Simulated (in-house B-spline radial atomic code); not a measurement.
**Sg⁹⁺: excited configurations**

Aim: the energies of several excited configurations of Sg⁹⁺ above a reference configuration, each from its own self-consistent run.

Method: Dirac-Hartree-Fock, average of configuration, Fermi nucleus, basis-set limit. Code: in-house B-spline radial atomic code version 1.

## 1. The atom as given

* element: seaborgium (Z = 106)
* charge: +9
* electrons: 97
* configuration: [Rn] 5f11
* Hamiltonian: Dirac-Coulomb
* nucleus: Fermi, rms radius 5.967 fm

Outer shells as boxes (Hund's rule):

[Rn] 5f11
```
[Rn] core
5f [↑↓][↑↓][↑↓][↑↓][↑ ][↑ ][↑ ]
```

The boxes draw the filling by Hund's rule, which heavy ions in jj coupling don't follow; these runs average over all states of the configuration.

The run's settings:

```ini
Z = 106
electrons = 97.0
configuration = [Rn] 5f11
hamiltonian = dirac
method = hf
spin_polarised = False
nucleus = fermi
rms_radius = 5.966643181944908
mass_number = 269
atomic_mass = 269.128495
speed_of_light = 137.035999084
```

The reference is known from an earlier run: -40702.776411 hartree in all. Up to eight levels, counted from the top:

```csv
orbital,occupation,energy (eV),<r> (bohr)
5p3/2,4,-521.70,0.5989
5d3/2,4,-374.32,0.6423
5d5/2,6,-352.12,0.6673
6s1/2,2,-236.87,1.042
6p1/2,2,-198.96,1.104
5f5/2,4.71429,-181.76,0.7911
5f7/2,6.28571,-177.54,0.8072
6p3/2,4,-164.90,1.278
```

## 2. Run with [Xe] 4f14 5d9 5f11 6s2 6p6 6d1

The settings differ from step 1 so:

```diff
@@ -2,3 +2,3 @@
 electrons = 97.0
-configuration = [Rn] 5f11
+configuration = [Xe] 4f14 5d9 5f11 6s2 6p6 6d1
 hamiltonian = dirac
```

From the run's result record (rounded, not every field):

```text
{
  "status": "converged",
  "iterations": 10,
  "energy [hartree]": {"total": -40694.1395144, "kinetic": 54850.5329319, "nuclear": -109176.802736, "coulomb": 14230.0495418, "exact_exchange": -597.91925241},
  "breit [hartree]": {"gaunt": 71.43827, "retardation": -7.35224, "frequency_dependence": -1.987217},
  "qed [hartree]": {"self_energy": 65.09927, "uehling": -20.79438, "wichmann_kroll": 1.268093},
  "recoil [hartree]": 0.04284927,
  "total_with_corrections [hartree]": -40586.4248579,
  "orbitals [hartree, bohr; first row names the columns]": [
    ["name", "occ", "eps", "<r>"],
    ["1s1/2", 2.0, -6109.7931, 0.010877],
    ["2s1/2", 2.0, -1221.8678, 0.04469],
    ["2p1/2", 2.0, -1184.4054, 0.035289],
    ["2p3/2", 4.0, -891.26793, 0.047592],
    ["3s1/2", 2.0, -330.10943, 0.11751],
    ["3p1/2", 2.0, -312.70032, 0.10935],
    ["3p3/2", 4.0, -242.16561, 0.13121],
    ["3d3/2", 4.0, -215.52551, 0.11235],
    ["3d5/2", 6.0, -202.74756, 0.11848],
    ["4s1/2", 2.0, -97.27475, 0.25265],
    ["4p1/2", 2.0, -88.985673, 0.24895],
    ["4p3/2", 4.0, -69.131007, 0.28865],
    ["4d3/2", 4.0, -56.237217, 0.28144],
    ["4d5/2", 6.0, -52.834619, 0.29258],
    ["5s1/2", 2.0, -28.624453, 0.50747],
    ["5p1/2", 2.0, -24.962604, 0.5191],
    ["5p3/2", 4.0, -19.520744, 0.59677],
    ["4f5/2", 6.0, -35.90167, 0.27302],
    ["4f7/2", 8.0, -34.937428, 0.27824],
    ["5d3/2", 3.6, -14.133778, 0.63839],
    ["5d5/2", 5.4, -13.310069, 0.66266],
    ["5f5/2", 4.7143, -6.9764313, 0.77943],
    ["5f7/2", 6.2857, -6.8154715, 0.79462],
    ["6s1/2", 2.0, -8.9257987, 1.032],
    ["6p1/2", 2.0, -7.518116, 1.0923],
    ["6p3/2", 4.0, -6.2269058, 1.2611],
    ["6d3/2", 0.4, -4.5654857, 1.4774],
    ["6d5/2", 0.6, -4.434942, 1.5295]
  ],
  "sum_r [bohr^k]": {"-1": 1030.478, "1": 41.20181, "2": 32.80515},
  "energy_minus_base [hartree]": 8.63689698,
  "energy_minus_base_with_corrections [hartree]": 8.62932326
}
```

It took 1.9 s on 1 thread, shared host.

energy_minus_base is the energy less that of the reference run.

## 3. Run with [Xe] 4f14 5d9 5f11 6s2 6p6 7f1

The settings differ from step 2 so:

```diff
@@ -2,3 +2,3 @@
 electrons = 97.0
-configuration = [Xe] 4f14 5d9 5f11 6s2 6p6 6d1
+configuration = [Xe] 4f14 5d9 5f11 6s2 6p6 7f1
 hamiltonian = dirac
```

From the record:

```text
{
  "status": "converged",
  "iterations": 10,
  "energy [hartree]": {"total": -40691.4716635, "kinetic": 54848.0783303, "nuclear": -109140.098143, "coulomb": 14198.1782672, "exact_exchange": -597.630117534},
  "breit [hartree]": {"gaunt": 71.43618, "retardation": -7.351841, "frequency_dependence": -1.987316},
  "qed [hartree]": {"self_energy": 65.10015, "uehling": -20.79466, "wichmann_kroll": 1.268111},
  "recoil [hartree]": 0.04285015,
  "total_with_corrections [hartree]": -40583.758189,
  "orbitals [hartree, bohr; first row names the columns]": [
    ["name", "occ", "eps", "<r>"],
    ["1s1/2", 2.0, -6110.1428, 0.010877],
    ["2s1/2", 2.0, -1222.2177, 0.04469],
    ["2p1/2", 2.0, -1184.7558, 0.035289],
    ["2p3/2", 4.0, -891.61728, 0.047592],
    ["3s1/2", 2.0, -330.45042, 0.1175],
    ["3p1/2", 2.0, -313.04204, 0.10935],
    ["3p3/2", 4.0, -242.50581, 0.13121],
    ["3d3/2", 4.0, -215.86681, 0.11235],
    ["3d5/2", 6.0, -203.08838, 0.11848],
    ["4s1/2", 2.0, -97.610704, 0.25265],
    ["4p1/2", 2.0, -89.321299, 0.24895],
    ["4p3/2", 4.0, -69.466221, 0.28864],
    ["4d3/2", 4.0, -56.571304, 0.28143],
    ["4d5/2", 6.0, -53.168553, 0.29258],
    ["5s1/2", 2.0, -28.952632, 0.50742],
    ["5p1/2", 2.0, -25.289532, 0.51907],
    ["5p3/2", 4.0, -19.847003, 0.59669],
    ["4f5/2", 6.0, -36.237086, 0.273],
    ["4f7/2", 8.0, -35.272794, 0.27822],
    ["5d3/2", 3.6, -14.457689, 0.63822],
    ["5d5/2", 5.4, -13.633497, 0.66242],
    ["5f5/2", 4.7143, -7.296148, 0.77671],
    ["5f7/2", 6.2857, -7.1348312, 0.79167],
    ["6s1/2", 2.0, -9.2237976, 1.0276],
    ["6p1/2", 2.0, -7.8003893, 1.0858],
    ["6p3/2", 4.0, -6.4863324, 1.2505],
    ["7f5/2", 0.42857, -1.8128546, 3.6002],
    ["7f7/2", 0.57143, -1.80354, 3.6244]
  ],
  "sum_r [bohr^k]": {"-1": 1030.132, "1": 43.20873, "2": 44.6617},
  "energy_minus_base [hartree]": 11.3047478,
  "energy_minus_base_with_corrections [hartree]": 11.2959921
}
```

Wall time 1.9 s (1 thread, shared host).

## 4. Configuration [Xe] 4f13 5d10 5f11 6s2 6p6 10g1

The settings differ from step 3 so:

```diff
@@ -2,3 +2,3 @@
 electrons = 97.0
-configuration = [Xe] 4f14 5d9 5f11 6s2 6p6 7f1
+configuration = [Xe] 4f13 5d10 5f11 6s2 6p6 10g1
 hamiltonian = dirac
```

From the record:

```text
{
  "status": "converged",
  "iterations": 10,
  "energy [hartree]": {"total": -40669.0849867, "kinetic": 54830.9536135, "nuclear": -109020.358635, "coulomb": 14115.6598313, "exact_exchange": -595.339796961},
  "breit [hartree]": {"gaunt": 71.44917, "retardation": -7.356281, "frequency_dependence": -1.988763},
  "qed [hartree]": {"self_energy": 65.1109, "uehling": -20.79679, "wichmann_kroll": 1.268241},
  "recoil [hartree]": 0.04284813,
  "total_with_corrections [hartree]": -40561.3556667,
  "orbitals [hartree, bohr; first row names the columns]": [
    ["name", "occ", "eps", "<r>"],
    ["1s1/2", 2.0, -6111.2997, 0.010878],
    ["2s1/2", 2.0, -1223.4685, 0.044692],
    ["2p1/2", 2.0, -1185.9812, 0.035291],
    ["2p3/2", 4.0, -892.8796, 0.047595],
    ["3s1/2", 2.0, -331.82526, 0.1175],
    ["3p1/2", 2.0, -314.40716, 0.10934],
    ["3p3/2", 4.0, -243.86387, 0.13118],
    ["3d3/2", 4.0, -217.21784, 0.11232],
    ["3d5/2", 6.0, -204.442, 0.11844],
    ["4s1/2", 2.0, -98.691809, 0.25212],
    ["4p1/2", 2.0, -90.402253, 0.24837],
    ["4p3/2", 4.0, -70.420002, 0.28775],
    ["4d3/2", 4.0, -57.528313, 0.28004],
    ["4d5/2", 6.0, -54.094556, 0.29103],
    ["5s1/2", 2.0, -29.474687, 0.50491],
    ["5p1/2", 2.0, -25.814969, 0.5162],
    ["5p3/2", 4.0, -20.290706, 0.59306],
    ["4f5/2", 5.5714, -37.300969, 0.27052],
    ["4f7/2", 7.4286, -36.324142, 0.27562],
    ["5d3/2", 4.0, -14.826721, 0.63339],
    ["5d5/2", 6.0, -13.983237, 0.65752],
    ["5f5/2", 4.7143, -7.6182434, 0.76677],
    ["5f7/2", 6.2857, -7.451343, 0.7817],
    ["6s1/2", 2.0, -9.4669828, 1.0229],
    ["6p1/2", 2.0, -8.0366058, 1.0803],
    ["6p3/2", 4.0, -6.7103493, 1.2446],
    ["10g7/2", 0.44444, -0.55065115, 12.477],
    ["10g9/2", 0.55556, -0.55033381, 12.487]
  ],
  "sum_r [bohr^k]": {"-1": 1029.002, "1": 52.17213, "2": 207.3484},
  "energy_minus_base [hartree]": 33.6914246,
  "energy_minus_base_with_corrections [hartree]": 33.6985145
}
```

Wall time 2.3 s (1 thread, shared host).

## 5. Run with [Xe] 4f14 5d10 5f11 6s2 6p5 8p1

The settings differ from step 4 so:

```diff
@@ -2,3 +2,3 @@
 electrons = 97.0
-configuration = [Xe] 4f13 5d10 5f11 6s2 6p6 10g1
+configuration = [Xe] 4f14 5d10 5f11 6s2 6p5 8p1
 hamiltonian = dirac
```

From the record:

```text
{
  "status": "converged",
  "iterations": 10,
  "energy [hartree]": {"total": -40698.3403186, "kinetic": 54852.8130761, "nuclear": -109182.272271, "coulomb": 14230.1893123, "exact_exchange": -599.070436433},
  "breit [hartree]": {"gaunt": 71.4391, "retardation": -7.352632, "frequency_dependence": -1.98642},
  "qed [hartree]": {"self_energy": 65.09504, "uehling": -20.79329, "wichmann_kroll": 1.268018},
  "recoil [hartree]": 0.04283598,
  "total_with_corrections [hartree]": -40590.6276593,
  "orbitals [hartree, bohr; first row names the columns]": [
    ["name", "occ", "eps", "<r>"],
    ["1s1/2", 2.0, -6109.7241, 0.010877],
    ["2s1/2", 2.0, -1221.7815, 0.04469],
    ["2p1/2", 2.0, -1184.3195, 0.035289],
    ["2p3/2", 4.0, -891.18217, 0.047592],
    ["3s1/2", 2.0, -330.04562, 0.11751],
    ["3p1/2", 2.0, -312.63336, 0.10935],
    ["3p3/2", 4.0, -242.10442, 0.13121],
    ["3d3/2", 4.0, -215.46188, 0.11235],
    ["3d5/2", 6.0, -202.68541, 0.11849],
    ["4s1/2", 2.0, -97.23463, 0.25267],
    ["4p1/2", 2.0, -88.945799, 0.24898],
    ["4p3/2", 4.0, -69.094941, 0.28871],
    ["4d3/2", 4.0, -56.207661, 0.28121],
    ["4d5/2", 6.0, -52.806333, 0.29234],
    ["5s1/2", 2.0, -28.658903, 0.50853],
    ["5p1/2", 2.0, -25.016962, 0.52088],
    ["5p3/2", 4.0, -19.61176, 0.59949],
    ["4f5/2", 6.0, -35.865902, 0.27314],
    ["4f7/2", 8.0, -34.902181, 0.27837],
    ["5d3/2", 4.0, -14.195115, 0.64129],
    ["5d5/2", 6.0, -13.379522, 0.66615],
    ["5f5/2", 4.7143, -7.1049145, 0.78588],
    ["5f7/2", 6.2857, -6.9502272, 0.80149],
    ["6s1/2", 2.0, -9.04302, 1.0337],
    ["6p1/2", 1.6667, -7.6790811, 1.094],
    ["6p3/2", 3.3333, -6.4041121, 1.2606],
    ["8p1/2", 0.33333, -2.1236217, 3.5068],
    ["8p3/2", 0.66667, -1.9607545, 3.8014]
  ],
  "sum_r [bohr^k]": {"-1": 1030.53, "1": 42.97129, "2": 44.53871},
  "energy_minus_base [hartree]": 4.43609274,
  "energy_minus_base_with_corrections [hartree]": 4.42652182
}
```

Wall time 1.9 s (1 thread, shared host).

## 6. Configuration [Xe] 4f14 5d10 5f11 6s2 6p5 10d1

The settings differ from step 5 so:

```diff
@@ -2,3 +2,3 @@
 electrons = 97.0
-configuration = [Xe] 4f14 5d10 5f11 6s2 6p5 8p1
+configuration = [Xe] 4f14 5d10 5f11 6s2 6p5 10d1
 hamiltonian = dirac
```

From the record:

```text
{
  "status": "converged",
  "iterations": 10,
  "energy [hartree]": {"total": -40697.2007726, "kinetic": 54851.457534, "nuclear": -109163.984993, "coulomb": 14214.3694935, "exact_exchange": -599.04280697},
  "breit [hartree]": {"gaunt": 71.43745, "retardation": -7.352396, "frequency_dependence": -1.986321},
  "qed [hartree]": {"self_energy": 65.09473, "uehling": -20.79324, "wichmann_kroll": 1.268014},
  "recoil [hartree]": 0.04283475,
  "total_with_corrections [hartree]": -40589.4897002,
  "orbitals [hartree, bohr; first row names the columns]": [
    ["name", "occ", "eps", "<r>"],
    ["1s1/2", 2.0, -6109.8954, 0.010877],
    ["2s1/2", 2.0, -1221.9499, 0.04469],
    ["2p1/2", 2.0, -1184.4883, 0.035289],
    ["2p3/2", 4.0, -891.35026, 0.047592],
    ["3s1/2", 2.0, -330.21217, 0.11751],
    ["3p1/2", 2.0, -312.7999, 0.10935],
    ["3p3/2", 4.0, -242.27079, 0.13121],
    ["3d3/2", 4.0, -215.62862, 0.11235],
    ["3d5/2", 6.0, -202.8521, 0.11849],
    ["4s1/2", 2.0, -97.400161, 0.25267],
    ["4p1/2", 2.0, -89.111274, 0.24898],
    ["4p3/2", 4.0, -69.260189, 0.28871],
    ["4d3/2", 4.0, -56.37331, 0.28121],
    ["4d5/2", 6.0, -52.97193, 0.29234],
    ["5s1/2", 2.0, -28.822538, 0.50853],
    ["5p1/2", 2.0, -25.180538, 0.52087],
    ["5p3/2", 4.0, -19.774788, 0.59946],
    ["4f5/2", 6.0, -36.031599, 0.27314],
    ["4f7/2", 8.0, -35.067868, 0.27837],
    ["5d3/2", 4.0, -14.358264, 0.6412],
    ["5d5/2", 6.0, -13.542531, 0.66604],
    ["5f5/2", 4.7143, -7.2666941, 0.78548],
    ["5f7/2", 6.2857, -7.1118889, 0.80105],
    ["6s1/2", 2.0, -9.2002711, 1.0334],
    ["6p1/2", 1.6667, -7.8356627, 1.0935],
    ["6p3/2", 3.3333, -6.5583379, 1.2596],
    ["10d3/2", 0.4, -0.88166211, 8.2677],
    ["10d5/2", 0.6, -0.87106697, 8.3713]
  ],
  "sum_r [bohr^k]": {"-1": 1030.357, "1": 47.5874, "2": 106.6607},
  "energy_minus_base [hartree]": 5.57563879,
  "energy_minus_base_with_corrections [hartree]": 5.56448096
}
```

Run time: 2.1 s. Hardware: 1 thread, shared host.

## 7. Configuration [Rn] 5f10 6g1

The settings differ from step 6 so:

```diff
@@ -2,3 +2,3 @@
 electrons = 97.0
-configuration = [Xe] 4f14 5d10 5f11 6s2 6p5 10d1
+configuration = [Rn] 5f10 6g1
 hamiltonian = dirac
```

From the record:

```text
{
  "status": "converged",
  "iterations": 10,
  "energy [hartree]": {"total": -40697.839852, "kinetic": 54854.8809725, "nuclear": -109167.255257, "coulomb": 14213.2813912, "exact_exchange": -598.746958668},
  "breit [hartree]": {"gaunt": 71.45557, "retardation": -7.354945, "frequency_dependence": -1.987382},
  "qed [hartree]": {"self_energy": 65.09948, "uehling": -20.79412, "wichmann_kroll": 1.268078},
  "recoil [hartree]": 0.04283816,
  "total_with_corrections [hartree]": -40590.1103299,
  "orbitals [hartree, bohr; first row names the columns]": [
    ["name", "occ", "eps", "<r>"],
    ["1s1/2", 2.0, -6109.8807, 0.010877],
    ["2s1/2", 2.0, -1221.9758, 0.044691],
    ["2p1/2", 2.0, -1184.5068, 0.035289],
    ["2p3/2", 4.0, -891.37999, 0.047593],
    ["3s1/2", 2.0, -330.27006, 0.11751],
    ["3p1/2", 2.0, -312.85662, 0.10935],
    ["3p3/2", 4.0, -242.32836, 0.13121],
    ["3d3/2", 4.0, -215.68192, 0.11235],
    ["3d5/2", 6.0, -202.90665, 0.11848],
    ["4s1/2", 2.0, -97.44721, 0.25265],
    ["4p1/2", 2.0, -89.159167, 0.24895],
    ["4p3/2", 4.0, -69.302778, 0.28865],
    ["4d3/2", 4.0, -56.413582, 0.28117],
    ["4d5/2", 6.0, -53.011042, 0.29228],
    ["5s1/2", 2.0, -28.839923, 0.50792],
    ["5p1/2", 2.0, -25.19231, 0.51967],
    ["5p3/2", 4.0, -19.766074, 0.5974],
    ["4f5/2", 6.0, -36.07034, 0.27308],
    ["4f7/2", 8.0, -35.106121, 0.2783],
    ["5d3/2", 4.0, -14.323347, 0.63961],
    ["5d5/2", 6.0, -13.500679, 0.66407],
    ["6s1/2", 2.0, -9.1620022, 1.0303],
    ["6p1/2", 2.0, -7.7433761, 1.0891],
    ["6p3/2", 4.0, -6.4404548, 1.255],
    ["5f5/2", 4.2857, -7.226531, 0.77978],
    ["5f7/2", 5.7143, -7.0677352, 0.79493],
    ["6g7/2", 0.44444, -1.551865, 3.5453],
    ["6g9/2", 0.55556, -1.5526606, 3.5503]
  ],
  "sum_r [bohr^k]": {"-1": 1030.388, "1": 43.09066, "2": 44.9763},
  "energy_minus_base [hartree]": 4.93655937,
  "energy_minus_base_with_corrections [hartree]": 4.94385118
}
```

Run time: 2 s. Hardware: 1 thread, shared host.

## 8. All configurations in order

| net move | configuration | energy above the reference (eV) | with Breit, QED, recoil (eV) | largest <r> (bohr) |
| --- | --- | --- | --- | --- |
| 6p → 8p | [Xe] 4f14 5d10 5f11 6s2 6p5 8p1 | 120.71 | 120.45 | 3.80 |
| 5f → 6g | [Rn] 5f10 6g1 | 134.33 | 134.53 | 3.55 |
| 6p → 10d | [Xe] 4f14 5d10 5f11 6s2 6p5 10d1 | 151.72 | 151.42 | 8.37 |
| 5d → 6d | [Xe] 4f14 5d9 5f11 6s2 6p6 6d1 | 235.02 | 234.82 | 1.53 |
| 5d → 7f | [Xe] 4f14 5d9 5f11 6s2 6p6 7f1 | 307.62 | 307.38 | 3.62 |
| 4f → 10g | [Xe] 4f13 5d10 5f11 6s2 6p6 10g1 | 916.79 | 916.98 | 12.5 |

Quantum defects of the promoted electron, δ = n − ζ/√(−2ε) with ζ = 10 and ε its orbital energy in hartree:

| promotion | δ |
| --- | --- |
| 6p → 8p | 3.019 |
| 6p → 10d | 2.442 |
| 5d → 7f | 1.741 |
| 4f → 10g | 0.469 |

What this shows: The lowest of them is 6p → 8p at 120.71 eV and the highest 4f → 10g at 916.79 eV. 3 of them lie more than 2 % above the ionisation threshold that Koopmans' theorem gives (164.90 eV), where such states can decay by emitting an electron. Of those tabulated, the defect is largest for 8p (3.02) and least for 10g (0.47): low angular momentum penetrates the core, high angular momentum stays outside it. Two partly filled shells share a symmetry and can mix in the average, which may lower the energy, for: 6p → 8p; 5d → 6d; 5d → 7f; 4f → 10g. These are averages over configurations, without correlation, not spectroscopic levels.
